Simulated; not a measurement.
# MgCd2Se3: a closer look at a trial structure, part 2 of 4

This session takes a relaxed cell of MgCd2Se3 and sets out to get the carriers' masses and see how the gap depends on the level of theory.

DFT PBE, scalar-relativistic, plane waves, PAW. The steps go on from the part before.

### 4 The same geometry with r2SCAN

Input file input.yaml:

```yaml
crystal:
  lattice:
    - [4.3424622114, 0.0, 0.0]
    - [-2.1712311057, 3.7606825901, 0.0]
    - [0.0, 0.0, 21.1685868]
  atoms:
    - { symbol: Mg, position: [0.6666666667, 0.3333333333, 0.331817] }
    - { symbol: Mg, position: [0.3333333333, 0.6666666667, 0.831817] }
    - { symbol: Cd, position: [0.6666666667, 0.3333333333, 0.998463] }
    - { symbol: Cd, position: [0.6666666667, 0.3333333333, 0.668871] }
    - { symbol: Cd, position: [0.3333333333, 0.6666666667, 0.168871] }
    - { symbol: Cd, position: [0.3333333333, 0.6666666667, 0.498463] }
    - { symbol: Se, position: [0.6666666667, 0.3333333333, 0.125281] }
    - { symbol: Se, position: [0.6666666667, 0.3333333333, 0.454887] }
    - { symbol: Se, position: [0.6666666667, 0.3333333333, 0.795681] }
    - { symbol: Se, position: [0.3333333333, 0.6666666667, 0.295681] }
    - { symbol: Se, position: [0.3333333333, 0.6666666667, 0.625281] }
    - { symbol: Se, position: [0.3333333333, 0.6666666667, 0.954887] }
basis:
  ecutwfc: 500
kpoints:
  mp_grid: { grid: [6, 6, 2] }
  band_path:
    path:
      - [[0.0, 0.0, 0.0], [0.5, 0.0, 0.0], [0.33333333, 0.33333333, 0.0], [0.0, 0.0, 0.0], [0.0, 0.0, 0.5], [0.5, 0.0, 0.5], [0.33333333, 0.33333333, 0.5], [0.0, 0.0, 0.5]]
      - [[0.5, 0.0, 0.5], [0.5, 0.0, 0.0]]
      - [[0.33333333, 0.33333333, 0.5], [0.33333333, 0.33333333, 0.0]]
    npoints: 10
hamiltonian:
  xc: r2scan
scf:
  occupations: { method: gaussian, width: 0.02 }
  n_extra_bands: 30
output:
  forces: true
  stress: true
  eigenvalues: true
  populations: true
  dos: { projected: true, de: 0.02, nscf_kmesh: { grid: [9, 9, 3] } }
  bader: false
```

Command:

```sh
$ dft run input.yaml --threads 4 --pin off --max-ram 8192MiB --backend cpu --events-out ev --progress --plain --runs-dir out
```

The program printed:

```text
Warning: RAYON_NUM_THREADS=4 ignored (pool sized by the plan → 4); use --threads N
scf.n_extra_bands = 30 over 98 filled bands (N_el = 196.0): the run solves 128 bands
Engine: dft, x86_64-unknown-linux-gnu
Pseudopotentials: kind: paw
Pseudopotential: Mg, paw, valence charge 10, recommended cutoff 500 eV (meta_gga), Mg.paw
Pseudopotential: Cd, paw, valence charge 20, recommended cutoff 500 eV (meta_gga), Cd.paw
Pseudopotential: Se, paw, valence charge 16, recommended cutoff 500 eV (meta_gga), Se.paw
Functional definition: r2SCAN
  parameter k0 = 0.174
  parameter k1 = 0.065
  parameter a1 = 4.9479
  exchange = r2scan_x(k0 = k0, k1 = k1, a1 = a1)
  correlation = r2scan_c
Crystal: 12 atoms, lattice volume = 345.696 Å³
Basis set: ecut = 500 eV, 8687 PW (Γ), exchange–correlation on 128×128×640 points (64 copies of the dense FFT grid, shifted against one another)
Bands: 128, of which v1, the nominal top of the filled ones, is band 98 counted from 1 (97 counted from 0)
Symmetry: 12 space group operations
Space group: P63mc (ITA 186), of the structure as read, at distance tolerance 7.0e-5 Å
k-points: 14 of 72
Non-local potential: Mg, projectors of the file, l = 0: 3, l = 1: 2, l = 2: 1
Non-local potential: Cd, projectors of the file, l = 0: 3, l = 1: 2, l = 2: 2, l = 3: 1
Non-local potential: Se, projectors of the file, l = 0: 2, l = 1: 2, l = 2: 3, l = 3: 1
PAW form: soft (Blöchl's): semilocal exchange-correlation on the pseudo side does not see the compensation charge
PAW frozen core: Mg, regenerated for the run's functional (the file was generated under x = pbe(κ = 0.804, μ = 0.2195149727645171), c = pbe(β = 0.06672455060314922))
PAW frozen core: Cd, regenerated for the run's functional (the file was generated under x = pbe(κ = 0.804, μ = 0.2195149727645171), c = pbe(β = 0.06672455060314922))
PAW frozen core: Se, regenerated for the run's functional (the file was generated under x = pbe(κ = 0.804, μ = 0.2195149727645171), c = pbe(β = 0.06672455060314922))
PAW one-centre angular grid: Mg, 302 points (default); XC on 224 Gauss nodes
PAW one-centre angular grid: Cd, 590 points (default); XC on 160 Gauss nodes
PAW one-centre angular grid: Se, 590 points (default); XC on 160 Gauss nodes
Initial density: superposition of atomic densities (neutral atoms: chi_scale 0, normalization atom), corrected by the library's trained network
Initial wavefunctions: pseudopotential atomic-orbital guess
Functional: x = r2scan, c = r2scan; τ floored in thin density (d = 2e-4 eV/Å³)
SCF iter   1: F=—  HF=-69806.147191 eV  |F-HF|=—  |Δ(HF+E_count)|=         —  Δρ=5.26e-3  dr2=7.10e-2  dr2_τ=7.23e-2  ethr=1.77e-3  ⟨swp⟩=6.1  Hψ=6703  notcnv=0  defer=71
preconditioner: auto → Resta (q_TF=auto, 2.482 Å⁻¹)  ε∞=3.0  [insulator: Δε(μ)=1.508 eV  Ē_g=13.161 eV  σ=0.020 eV  W_gap=1.00  n_scr=94 (ndim 8)  ℏωp=18.7 eV  f_vac=0.194  D(μ)=0.00/eV (n_scr^D=0)  ε∞_Penn≈3.0]
SCF iter   2: F=—  HF=-69806.211304 eV  |F-HF|=—  |Δ(HF+E_count)|=   6.41e-2  Δρ=2.73e-3  dr2=1.76e-2  dr2_τ=2.10e-3  ethr=3.62e-5  ⟨swp⟩=2.4  Hψ=3480  notcnv=0  defer=343
SCF iter   3: F=—  HF=-69806.215037 eV  |F-HF|=—  |Δ(HF+E_count)|=   3.73e-3  Δρ=8.73e-4  dr2=2.51e-3  dr2_τ=1.48e-4  ethr=8.96e-6  ⟨swp⟩=2.0  Hψ=2226  notcnv=0  defer=343
SCF iter   4: F=—  HF=-69806.215690 eV  |F-HF|=—  |Δ(HF+E_count)|=   6.53e-4  Δρ=1.97e-4  dr2=1.51e-4  dr2_τ=6.80e-6  ethr=1.28e-6  ⟨swp⟩=2.0  Hψ=2124  notcnv=0  defer=343
SCF iter   5: F=—  HF=-69806.215740 eV  |F-HF|=—  |Δ(HF+E_count)|=   4.94e-5  Δρ=6.57e-5  dr2=2.17e-5  dr2_τ=4.38e-7  ethr=7.69e-8  ⟨swp⟩=2.0  Hψ=2569  notcnv=0  defer=343
SCF iter   6: F=—  HF=-69806.215945 eV  |F-HF|=—  |Δ(HF+E_count)|=   2.05e-4  Δρ=2.12e-5  dr2=1.39e-6  dr2_τ=7.01e-8  ethr=1.11e-8  ⟨swp⟩=2.0  Hψ=2041  notcnv=0  defer=343
SCF iter   7: F=—  HF=-69806.215945 eV  |F-HF|=—  |Δ(HF+E_count)|=   4.35e-7  Δρ=6.54e-6  dr2=1.54e-7  dr2_τ=5.55e-9  ethr=7.10e-10  ⟨swp⟩=2.0  Hψ=2821  notcnv=0  defer=343
SCF iter   8: F=-69806.215945 eV  HF=-69806.215945 eV  |F-HF|=1.31e-9  |Δ(HF+E_count)|=   1.05e-7  Δρ=1.72e-6  dr2=1.40e-8  dr2_τ=7.41e-10  ethr=5.10e-11  ⟨swp⟩=11.3  Hψ=8833  notcnv=0
SCF 1 converged in 8 iterations: F = -69806.215945 eV  dr2 = 1.40e-8
NSCF: frozen V_eff on 93 k-points
NSCF: frozen V_eff on 24 k-points
SCF converged after 8 iterations
Free energy (F): -69806.215945 eV
Harris-Foulkes:  -69806.215945 eV  (|F-HF|=1.31e-9)
Internal energy: -69806.215945 eV  (E = F + TS)
E sigma→0 (E₀):  -69806.215945 eV
Fermi energy:    6.441651 eV
--- Per-component energies (eV) ---
  E_band       = -5437.326346
  E_kinetic    = 2884.089111
  E_local      = -35777.183273  (includes V_loc(G=0)·N_el)
  E_nonlocal   = -3243.132121
  E_hartree    = 16691.134232
  E_xc         = -1317.147884
  E_vxc        = -1696.303326  (∫ρ·V_xc dr)
  E_paw        = -28568.687702  (= ΣΔE_a)
  E_vpaw       = -1092.722869  (= ΣTr[D̂ρ^β])
  E_aug_tail   = -0.001235  (compensation charges beyond the density's cutoff)
  E_vtau       = 105.663489  (kinetic-family band-sum trace: ∫τ·v_τ [+ j·A + Jᵃ·Aᵃ] dr)
  E_ewald      = -20462.386953
  E_core_change = -12.900121  (= ΣΔE_core)
  E_smearing   = -0.000000  (= −TS)
  E_closure    = -0.000000  (closes the sum)
  Σ components = -69806.215945   (vs F -69806.215945, Δ=0.00e0)
--- Forces (eV/Å), atoms counted from 1 ---
  atom   1  Mg    -0.00000000    -0.00000000     0.01503426
  atom   2  Mg    -0.00000000     0.00000000     0.01503426
  atom   3  Cd    -0.00000000    -0.00000000    -0.00151019
  atom   4  Cd     0.00000000    -0.00000000    -0.01440438
  atom   5  Cd     0.00000000     0.00000000    -0.01440438
  atom   6  Cd     0.00000000     0.00000000    -0.00151019
  atom   7  Se     0.00000000    -0.00000000     0.00605617
  atom   8  Se    -0.00000000    -0.00000000     0.02690303
  atom   9  Se    -0.00000000    -0.00000000    -0.03206521
  atom  10  Se    -0.00000000     0.00000000    -0.03206521
  atom  11  Se     0.00000000     0.00000000     0.00605617
  atom  12  Se    -0.00000000     0.00000000     0.02690303
  max |Σ_I F_I| component: 2.74e-5 eV/Å
--- Stress (GPa, compression-positive) ---
       -1.349895       0.000000       0.000000
       -0.000000      -1.349895      -0.000000
        0.000000       0.000000      -1.343958
  P = ⅓ Tr σ = -1.3479 GPa (-13.479 kbar)
--- Band table (eV; the first three rows and the last of 14) ---
  k-point 0: bands = ["-98.5542", "-98.5542", "-98.5362", "-98.5361", "-72.2660", "-72.2660", "-58.7151", "-58.7151", "-58.7151", "-58.7151", "-58.7126", "-58.7126", "-58.6966", "-58.6966", "-58.6964", "-58.6964", "-58.6964", "-58.6964", "-41.4658", "-41.4658", "-41.4629", "-41.4629", "-41.4629", "-41.4629", "-41.4580", "-41.4580", "-41.4580", "-41.4580", "-41.3516", "-41.3516", "-41.3516", "-41.3516", "-41.3277", "-41.3277", "-41.3277", "-41.3277", "-41.3235", "-41.3235", "-41.2650", "-41.2650", "-41.2546", "-41.2546", "-41.2546", "-41.2546", "-41.2341", "-41.2341", "-41.2341", "-41.2341", "-37.3683", "-37.3683", "-37.3619", "-37.3619", "-37.3619", "-37.3619", "-6.9210", "-6.8508", "-6.7969", "-6.6817", "-6.5135", "-6.4691", "-2.2444", "-2.2444", "-2.2443", "-2.2443", "-2.2018", "-2.2018", "-2.2017", "-2.2017", "-2.1836", "-2.1429", "-1.9467", "-1.9467", "-1.9464", "-1.9464", "-1.9106", "-1.9106", "-1.9103", "-1.9103", "-1.9021", "-1.8337", "1.7487", "2.2589", "2.7227", "3.8711", "4.4373", "4.6863", "4.6863", "4.7075", "4.7075", "5.2879", "5.2879", "5.3637", "5.3637", "5.5364", "5.6260", "5.6260", "5.6815", "5.6815", "7.2016", "8.1847", "8.4035", "8.6761", "9.2827", "9.3703", "11.8571", "12.2422", "12.2752", "12.2752", "12.2963", "12.2963", "12.4452", "12.4640", "12.4640", "12.5948", "12.7846", "12.7846", "12.9818", "12.9818", "13.3183", "13.3569", "13.3569", "13.9683", "15.1436", "15.1436", "15.6301", "15.6771", "15.6771", "15.8022"]
  k-point 1: bands = ["-98.5542", "-98.5542", "-98.5362", "-98.5362", "-72.2660", "-72.2660", "-58.7151", "-58.7151", "-58.7151", "-58.7151", "-58.7126", "-58.7126", "-58.6966", "-58.6966", "-58.6964", "-58.6964", "-58.6964", "-58.6964", "-41.4658", "-41.4658", "-41.4629", "-41.4629", "-41.4629", "-41.4629", "-41.4580", "-41.4580", "-41.4580", "-41.4580", "-41.3516", "-41.3516", "-41.3516", "-41.3516", "-41.3277", "-41.3277", "-41.3277", "-41.3277", "-41.3235", "-41.3235", "-41.2650", "-41.2650", "-41.2546", "-41.2546", "-41.2546", "-41.2546", "-41.2341", "-41.2341", "-41.2341", "-41.2341", "-37.3683", "-37.3683", "-37.3619", "-37.3619", "-37.3619", "-37.3619", "-6.8970", "-6.8970", "-6.7314", "-6.7314", "-6.4881", "-6.4881", "-2.2444", "-2.2444", "-2.2444", "-2.2444", "-2.2018", "-2.2018", "-2.2018", "-2.2018", "-2.1654", "-2.1654", "-1.9465", "-1.9465", "-1.9465", "-1.9465", "-1.9105", "-1.9105", "-1.9105", "-1.9105", "-1.8658", "-1.8658", "1.9277", "1.9277", "3.2604", "3.2604", "4.6966", "4.6966", "4.6966", "4.6966", "5.0617", "5.0617", "5.3232", "5.3232", "5.3232", "5.3232", "5.6566", "5.6566", "5.6566", "5.6566", "7.6470", "7.6470", "8.6053", "8.6053", "9.3485", "9.3485", "12.0447", "12.0447", "12.2800", "12.2800", "12.2800", "12.2800", "12.4702", "12.4702", "12.5855", "12.5855", "12.5855", "12.5855", "13.2120", "13.2120", "13.2120", "13.2120", "13.6825", "13.6825", "15.3446", "15.3446", "15.3446", "15.3446", "15.6467", "15.6467"]
  k-point 2: bands = ["-98.5542", "-98.5542", "-98.5362", "-98.5362", "-72.2660", "-72.2660", "-58.7152", "-58.7152", "-58.7152", "-58.7152", "-58.7126", "-58.7126", "-58.6966", "-58.6966", "-58.6964", "-58.6964", "-58.6964", "-58.6964", "-41.4658", "-41.4658", "-41.4629", "-41.4629", "-41.4629", "-41.4629", "-41.4580", "-41.4580", "-41.4580", "-41.4580", "-41.3516", "-41.3516", "-41.3516", "-41.3516", "-41.3277", "-41.3277", "-41.3277", "-41.3277", "-41.3235", "-41.3235", "-41.2650", "-41.2650", "-41.2546", "-41.2546", "-41.2546", "-41.2546", "-41.2341", "-41.2341", "-41.2341", "-41.2341", "-37.3683", "-37.3683", "-37.3622", "-37.3622", "-37.3620", "-37.3620", "-6.8399", "-6.7841", "-6.7193", "-6.6292", "-6.4594", "-6.4259", "-2.2146", "-2.2144", "-2.1991", "-2.1946", "-2.1780", "-2.1717", "-2.1679", "-2.1677", "-2.1228", "-2.0905", "-1.9612", "-1.9558", "-1.9450", "-1.9449", "-1.9447", "-1.9369", "-1.9075", "-1.9071", "-1.8266", "-1.7775", "1.9161", "2.2946", "2.7561", "3.5194", "3.8233", "4.0078", "4.1466", "4.4772", "4.5040", "4.5310", "4.5448", "4.9535", "5.0148", "5.1093", "5.1427", "5.3829", "5.4097", "5.5002", "8.3233", "8.8625", "9.1954", "9.5382", "9.9886", "10.1608", "11.3210", "11.4919", "11.5616", "11.7470", "11.9017", "12.3302", "12.5716", "12.6394", "12.7336", "12.7410", "12.9538", "13.0877", "13.1809", "13.3121", "13.5016", "13.5883", "13.7435", "13.9294", "14.3005", "14.8780", "14.9559", "15.3340", "15.5468", "16.2264"]
  k-point 13: bands = ["-98.5542", "-98.5542", "-98.5362", "-98.5362", "-72.2660", "-72.2660", "-58.7153", "-58.7153", "-58.7153", "-58.7153", "-58.7126", "-58.7126", "-58.6966", "-58.6966", "-58.6965", "-58.6965", "-58.6965", "-58.6965", "-41.4657", "-41.4657", "-41.4630", "-41.4630", "-41.4629", "-41.4629", "-41.4580", "-41.4580", "-41.4580", "-41.4580", "-41.3516", "-41.3516", "-41.3516", "-41.3516", "-41.3278", "-41.3278", "-41.3277", "-41.3277", "-41.3235", "-41.3235", "-41.2650", "-41.2650", "-41.2546", "-41.2546", "-41.2545", "-41.2545", "-41.2339", "-41.2339", "-41.2339", "-41.2339", "-37.3682", "-37.3682", "-37.3628", "-37.3628", "-37.3625", "-37.3625", "-6.5409", "-6.5409", "-6.4322", "-6.4322", "-6.2767", "-6.2767", "-2.1611", "-2.1611", "-2.1010", "-2.1010", "-2.0757", "-2.0757", "-1.9915", "-1.9915", "-1.9606", "-1.9606", "-1.9543", "-1.9543", "-1.9518", "-1.9518", "-1.9255", "-1.9255", "-1.6168", "-1.6168", "-1.5375", "-1.5375", "1.9243", "1.9243", "2.1343", "2.1343", "2.6778", "2.6778", "2.9428", "2.9428", "3.4349", "3.4349", "4.0276", "4.0276", "4.1304", "4.1304", "4.1713", "4.1713", "4.6973", "4.6973", "9.9770", "9.9770", "10.4314", "10.4314", "10.6157", "10.6157", "11.6266", "11.6266", "11.7499", "11.7499", "12.5429", "12.5429", "12.7096", "12.7096", "12.8754", "12.8754", "13.2702", "13.2702", "14.6221", "14.6221", "14.7047", "14.7047", "14.8564", "14.8564", "15.2373", "15.2373", "15.2441", "15.2441", "16.2194", "16.2194"]
--- Löwdin populations: 12 sites ---
  site symbol       q [e]
     0     Mg      8.5671
     1     Mg      8.5671
     2     Cd     18.7348
     3     Cd     18.7398
     4     Cd     18.7398
     5     Cd     18.7348
     6     Se     17.0948
     7     Se     17.1464
     8     Se     17.2524
     9     Se     17.2524
    10     Se     17.0948
    11     Se     17.1464
  spilling = 0.004742 (of n_electrons = 196.000000)
```

Wall time 49 s (4 threads of AMD EPYC 9R45 (Zen 5), shared host); peak memory 3.8 GiB.

By site:

```tsv
atom	Löwdin electrons
Mg1	8.57
Mg2	8.57
Cd3	18.73
Cd4	18.74
Cd5	18.74
Cd6	18.73
Se7	17.09
Se8	17.15
Se9	17.25
Se10	17.25
Se11	17.09
Se12	17.15
```

The Löwdin counts miss 0.93 of the 196 electrons, which the atomic orbitals do not span, so they are no charges.

bands.tsv at the labelled points (eV, zero at the valence-band top; the bands nearest the gap):

| point | band 95 | band 96 | band 97 | band 98 | band 99 | band 100 | band 101 | band 102 |
| --- | --- | --- | --- | --- | --- | --- | --- | --- |
| Γ | -0.06 | -0.06 | 0.00 | 0.00 | 1.52 | 2.50 | 2.72 | 2.99 |
| M | -1.06 | -0.91 | -0.86 | -0.68 | 3.12 | 3.53 | 3.72 | 3.82 |
| K | -1.23 | -1.23 | -1.10 | -1.10 | 4.38 | 4.38 | 4.54 | 4.80 |
| Γ | -0.06 | -0.06 | 0.00 | 0.00 | 1.52 | 2.50 | 2.72 | 2.99 |
| A | -0.03 | -0.03 | -0.03 | -0.03 | 1.97 | 1.97 | 2.92 | 2.92 |
| L | -1.08 | -1.08 | -0.74 | -0.74 | 3.36 | 3.36 | 3.70 | 3.70 |
| H | -1.51 | -1.51 | -0.98 | -0.98 | 4.29 | 4.29 | 4.75 | 4.75 |
| A | -0.03 | -0.03 | -0.03 | -0.03 | 1.97 | 1.97 | 2.92 | 2.92 |
| L | -1.08 | -1.08 | -0.74 | -0.74 | 3.36 | 3.36 | 3.70 | 3.70 |
| M | -1.06 | -0.91 | -0.86 | -0.68 | 3.12 | 3.53 | 3.72 | 3.82 |
| H | -1.51 | -1.51 | -0.98 | -0.98 | 4.29 | 4.29 | 4.75 | 4.75 |
| K | -1.23 | -1.23 | -1.10 | -1.10 | 4.38 | 4.38 | 4.54 | 4.80 |

Highest filled and lowest empty level along the path:

```
distance (1/Å)  highest filled (eV)  lowest empty (eV)
          0.00                 0.00               1.52
          0.33                -0.25               2.91
          0.67                -0.62               3.20
          0.93                -0.77               3.23
          1.12                -0.93               3.84
          1.32                -1.10               4.38
          1.70                -0.72               3.76
          2.09                -0.10               2.21
          2.31                 0.00               1.54
          2.37                -0.01               1.71
          2.43                -0.03               1.97
          2.76                -0.29               3.05
          3.10                -0.68               3.42
          3.36                -0.84               3.47
          3.56                -1.01               4.03
          3.75                -0.98               4.29
          4.13                -0.75               3.91
          4.52                -0.14               2.50
          4.73                -0.73               3.32
          4.79                -0.70               3.18
          4.85                -0.68               3.12
          4.89                -0.99               4.30
          4.95                -1.04               4.35
          5.01                -1.10               4.38
```

States per cell in windows of 1 eV, from dos.tsv and pdos.tsv (zero at the valence-band top):

| from | to | total | Cd 5s | Cd 4d | Se 4p |
| --- | --- | --- | --- | --- | --- |
| -7 | -6 | 0.00 | 0.00 | 0.00 | 0.00 |
| -6 | -5 | 0.00 | 0.00 | 0.00 | 0.00 |
| -5 | -4 | 0.00 | 0.00 | 0.00 | 0.00 |
| -4 | -3 | 8.38 | 1.87 | 0.13 | 5.71 |
| -3 | -2 | 6.18 | 0.35 | 0.13 | 5.12 |
| -2 | -1 | 13.19 | 0.14 | 0.29 | 12.21 |
| -1 | 0 | 8.24 | 0.03 | 0.31 | 7.65 |
| 0 | 1 | 0.01 | 0.00 | 0.00 | 0.01 |
| 1 | 2 | 0.02 | 0.01 | 0.00 | 0.00 |
| 2 | 3 | 0.46 | 0.24 | 0.00 | 0.11 |
| 3 | 4 | 4.53 | 1.98 | 0.01 | 0.99 |
| 4 | 5 | 6.33 | 1.42 | 0.01 | 1.04 |
| 5 | 6 | 7.82 | 0.55 | 0.01 | 0.61 |
| 6 | 7 | 8.27 | 0.23 | 0.00 | 0.45 |

Below -7 eV lie 160 or so more states.

(Continued in part 3 of 4.)
